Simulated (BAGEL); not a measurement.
# A workflow on SiAsNH6 (SMILES N[AsH][SiH3])

Aim: a single-point energy (HF/6-31G*), then the energy (NEVPT2(2,2)/6-31G*), then the energy (CASPT2(2,2)/6-31G*) of SiAsNH6. 

The calculation is run with BAGEL 1.2.2.

2 further runs of the same task are left out: 2 set aside as unsound or not needed.

**1. The molecule**

SiAsNH6: 9 atoms, total charge 0, spin state singlet. As SMILES, `N[AsH][SiH3]`. The Si3–H9 distance was set to 4.169 Å, away from the relaxed value. At this shape a bond of the SMILES string is far longer than usual.

Bond lengths: N1–As2 1.864 Å, As2–Si3 2.365 Å, N1–H4 1.011 Å, N1–H5 1.011 Å, As2–H6 1.537 Å, Si3–H7 1.488 Å, Si3–H8 1.485 Å. Angles: N1–As2–Si3 95.0°, N1–As2–H6 101.5°, Si3–As2–H6 91.9°, As2–N1–H4 110.5°, As2–N1–H5 114.1°, As2–Si3–H7 108.9°, As2–Si3–H8 109.3°, H4–N1–H5 108.7°, H7–Si3–H8 109.3°.

**2. A single-point energy at HF/6-31G(d) (density fitting with svp-jkfit, spherical functions) (run 1)**

Contents of calc.json:

```json
{ "bagel" : [

{
  "title" : "molecule",
  "basis" : "6-31gs.json",
  "df_basis" : "svp-jkfit",
  "angstrom" : true,
  "geometry" : [
    { "atom" : "N", "xyz" : [    0.678210,   -0.154005,   -2.949210 ] },
    { "atom" : "As", "xyz" : [    2.514410,   -0.434905,   -2.792510 ] },
    { "atom" : "Si", "xyz" : [    2.336610,   -1.937705,   -0.975010 ] },
    { "atom" : "H", "xyz" : [    0.475610,    0.418395,   -3.757910 ] },
    { "atom" : "H", "xyz" : [    0.254010,    0.271295,   -2.135910 ] },
    { "atom" : "H", "xyz" : [    2.923410,    0.719595,   -1.863410 ] },
    { "atom" : "H", "xyz" : [    3.668810,   -2.067005,   -0.325710 ] },
    { "atom" : "H", "xyz" : [    1.903210,   -3.266305,   -1.476910 ] },
    { "atom" : "H", "xyz" : [   -0.431200,   -0.579700,    1.830600 ] }
  ]
},
{
  "title" : "hf"
},
{
  "title" : "print",
  "file" : "orbitals.molden",
  "orbitals" : true
}

]}
```

The basis set 6-31G* is read from a file made from the Basis Set Exchange's data (not shown).

The run is started by

```
BAGEL_NUM_THREADS=1 BAGEL calc.json > calc.out
```

The log of the run:

```text
* using 1 threads per process

  ===============================================================
  ===============================================================

  *** Geometry ***

  { "atom" : "N", "xyz" : [      1.281631,     -0.291027,     -5.573199 ] },
  { "atom" : "As", "xyz" : [      4.751546,     -0.821851,     -5.277079 ] },
  { "atom" : "Si", "xyz" : [      4.415553,     -3.661732,     -1.842502 ] },
[... 5 lines of this table left out ...]
  { "atom" : "H", "xyz" : [     -0.814850,     -1.095474,      3.459333 ] },

  Number of auxiliary basis functions:      579

  Since a DF basis is specified, we compute 2- and 3-index integrals:
    o Being stored without compression. Storage requirement is 0.027 GB

  Number of basis functions:       76
  Number of electrons      :       60

    * METHOD: MOLECULE                             0.38

  *** RHF ***

  === Nuclear Repulsion ===
   257.3262833847

      * DIIS with orbital gradients will be used.

  === RHF iteration (6-31gs.json) ===
      0      -2580.24328483          0.01825138           0.10
      1      -2580.21540117          0.01514916           0.09
      2      -2580.44848361          0.00529998           0.09
[... 13 lines of this table left out ...]
     16      -2580.49069597          0.00000001           0.09
    * SCF iteration converged.

    * Permanent dipole moment:
           (   -1.055663,    -0.264319,     1.351729) a.u.

    * METHOD: HF                                   1.80

    * METHOD: PRINT                                0.02

  ===============================================================
```

Wall time 2.3 s (1 thread of Arm Neoverse V1, shared host); peak memory 0.14 GiB.

**3. A single-point energy at NEVPT2(2,2)/6-31G(d) (density fitting with svp-jkfit, spherical functions) (run 2)**

Contents of job.json:

```json
{ "bagel" : [

{
  "title" : "molecule",
  "basis" : "6-31gs.json",
  "df_basis" : "svp-jkfit",
  "angstrom" : true,
  "geometry" : [
    { "atom" : "N", "xyz" : [    0.678210,   -0.154005,   -2.949210 ] },
    { "atom" : "As", "xyz" : [    2.514410,   -0.434905,   -2.792510 ] },
    { "atom" : "Si", "xyz" : [    2.336610,   -1.937705,   -0.975010 ] },
    { "atom" : "H", "xyz" : [    0.475610,    0.418395,   -3.757910 ] },
    { "atom" : "H", "xyz" : [    0.254010,    0.271295,   -2.135910 ] },
    { "atom" : "H", "xyz" : [    2.923410,    0.719595,   -1.863410 ] },
    { "atom" : "H", "xyz" : [    3.668810,   -2.067005,   -0.325710 ] },
    { "atom" : "H", "xyz" : [    1.903210,   -3.266305,   -1.476910 ] },
    { "atom" : "H", "xyz" : [   -0.431200,   -0.579700,    1.830600 ] }
  ]
},
{ "title" : "hf" },
{ "title" : "nevpt2", "nstate" : 1, "nact" : 2, "nclosed" : 29, "active" : [30, 31], "maxiter" : 200, "natocc" : true, "ncore" : 15 },
{ "title" : "print", "file" : "orbitals.molden", "orbitals" : true }

]}
```

The basis set 6-31G* is read from a file made from the Basis Set Exchange's data (not shown).

The run is started by

```
BAGEL_NUM_THREADS=1 BAGEL job.json > job.out
```

The log of the run:

```text
* using 1 threads per process

  ===============================================================
  ===============================================================

  *** Geometry ***

  { "atom" : "N", "xyz" : [      1.281631,     -0.291027,     -5.573199 ] },
  { "atom" : "As", "xyz" : [      4.751546,     -0.821851,     -5.277079 ] },
  { "atom" : "Si", "xyz" : [      4.415553,     -3.661732,     -1.842502 ] },
[... 5 lines of this table left out ...]
  { "atom" : "H", "xyz" : [     -0.814850,     -1.095474,      3.459333 ] },

[... 23 lines left out ...]
    * SCF iteration converged.
[... 1 line left out ...]
    * Permanent dipole moment:
[... 28 lines left out ...]
    * Second-order optimization converged. *
[... 9 lines left out ...]
     * ci vector, state   0, <S^2> = 0.0000
       2.     0.7583149994
       .2    -0.6518883046

  === DF-NEVPT2 calculation ===

    * 3-index integral transformation done
    * assembly done

      NEVPT2 correlation energy:   -0.4842000296      0.13

          (+0)     -0.4585699782
          (+0)'    -0.0032451606
          (+1)     -0.0063308362
          (+1)'    -0.0000000000
          (+2)     -0.0000142279
          (-1)     -0.0160270155
          (-1)'     0.0000000000
          (-2)     -0.0000128111

      NEVPT2 total energy:       -2581.1072903002

    * METHOD: NEVPT2                               4.11

    * METHOD: PRINT                                0.02

  ===============================================================
```

It took 6.6 s on 1 thread of Arm Neoverse V1, shared host; peak memory 0.14 GiB.

**4. A single-point energy at CASPT2(2,2)/6-31G(d) (density fitting with svp-jkfit, spherical functions) (run 3)**

Contents of input.json:

```json
{ "bagel" : [

{
  "title" : "molecule",
  "basis" : "6-31gs.json",
  "df_basis" : "svp-jkfit",
  "angstrom" : "true",
  "geometry" : [
    { "atom" : "N", "xyz" : [    0.678210,   -0.154005,   -2.949210 ] },
    { "atom" : "As", "xyz" : [    2.514410,   -0.434905,   -2.792510 ] },
    { "atom" : "Si", "xyz" : [    2.336610,   -1.937705,   -0.975010 ] },
    { "atom" : "H", "xyz" : [    0.475610,    0.418395,   -3.757910 ] },
    { "atom" : "H", "xyz" : [    0.254010,    0.271295,   -2.135910 ] },
    { "atom" : "H", "xyz" : [    2.923410,    0.719595,   -1.863410 ] },
    { "atom" : "H", "xyz" : [    3.668810,   -2.067005,   -0.325710 ] },
    { "atom" : "H", "xyz" : [    1.903210,   -3.266305,   -1.476910 ] },
    { "atom" : "H", "xyz" : [   -0.431200,   -0.579700,    1.830600 ] }
  ]
},
{ "title" : "hf" },
{ "title" : "casscf", "nstate" : 1, "nact" : 2, "nclosed" : 29, "active" : [30, 31], "maxiter" : 200, "natocc" : "true" },
{ "title" : "print", "file" : "orbitals.molden", "orbitals" : "true" },
{ "title" : "smith", "method" : "caspt2", "ms" : "true", "xms" : "true", "sssr" : "true", "shift" : 0.2, "shift_imag" : "true", "ncore" : 15 }

]}
```

The basis set 6-31G* is read from a file made from the Basis Set Exchange's data (not shown).

The run is started by

```
BAGEL_NUM_THREADS=1 BAGEL input.json > input.out
```

The log of the run:

```text
* using 1 threads per process

  ===============================================================
  ===============================================================

  *** Geometry ***

  { "atom" : "N", "xyz" : [      1.281631,     -0.291027,     -5.573199 ] },
  { "atom" : "As", "xyz" : [      4.751546,     -0.821851,     -5.277079 ] },
  { "atom" : "Si", "xyz" : [      4.415553,     -3.661732,     -1.842502 ] },
[... 5 lines of this table left out ...]
  { "atom" : "H", "xyz" : [     -0.814850,     -1.095474,      3.459333 ] },

[... 25 lines left out ...]
    * Permanent dipole moment:
[... 37 lines left out ...]
     * ci vector, state   0, <S^2> = 0.0000
[... 21 lines left out ...]
       #      aibj      arbs      arbi      airj      risj      airs      arst      rist         Etot      error   time
[... 7 lines left out ...]
      ------------------------------------------------------------------------------------------------------------------

    * CASPT2 energy : state  0    -2581.1105110333
        w/o shift correction      -2581.1076174095
        reference weight              0.8668456460

    * METHOD: SMITH                                0.49

  ===============================================================
```

Run time: 6.9 s. Hardware: 1 thread of Arm Neoverse V1, shared host; peak memory 0.15 GiB.

**5. What came out**

| quantity | value |
| --- | --- |
| run 1, HF/6-31G*: total energy | -2580.49070 Eh |
| run 1, HF/6-31G*: dipole moment | 4.41 D |
| run 1, HF/6-31G*: HOMO energy | -6.53 eV |
| run 1, HF/6-31G*: LUMO energy | -1.95 eV |
| run 1, HF/6-31G*: HOMO–LUMO gap | 4.58 eV |
| run 2, NEVPT2(2,2)/6-31G*: total energy | -2581.10729 Eh |
| run 3, CASPT2(2,2)/6-31G*: total energy | -2581.11051 Eh |

**Reading.** One bond (run 1, HF/6-31G*) is far stretched, which a spin-restricted single reference describes badly; a broken-symmetry solution may lie lower.
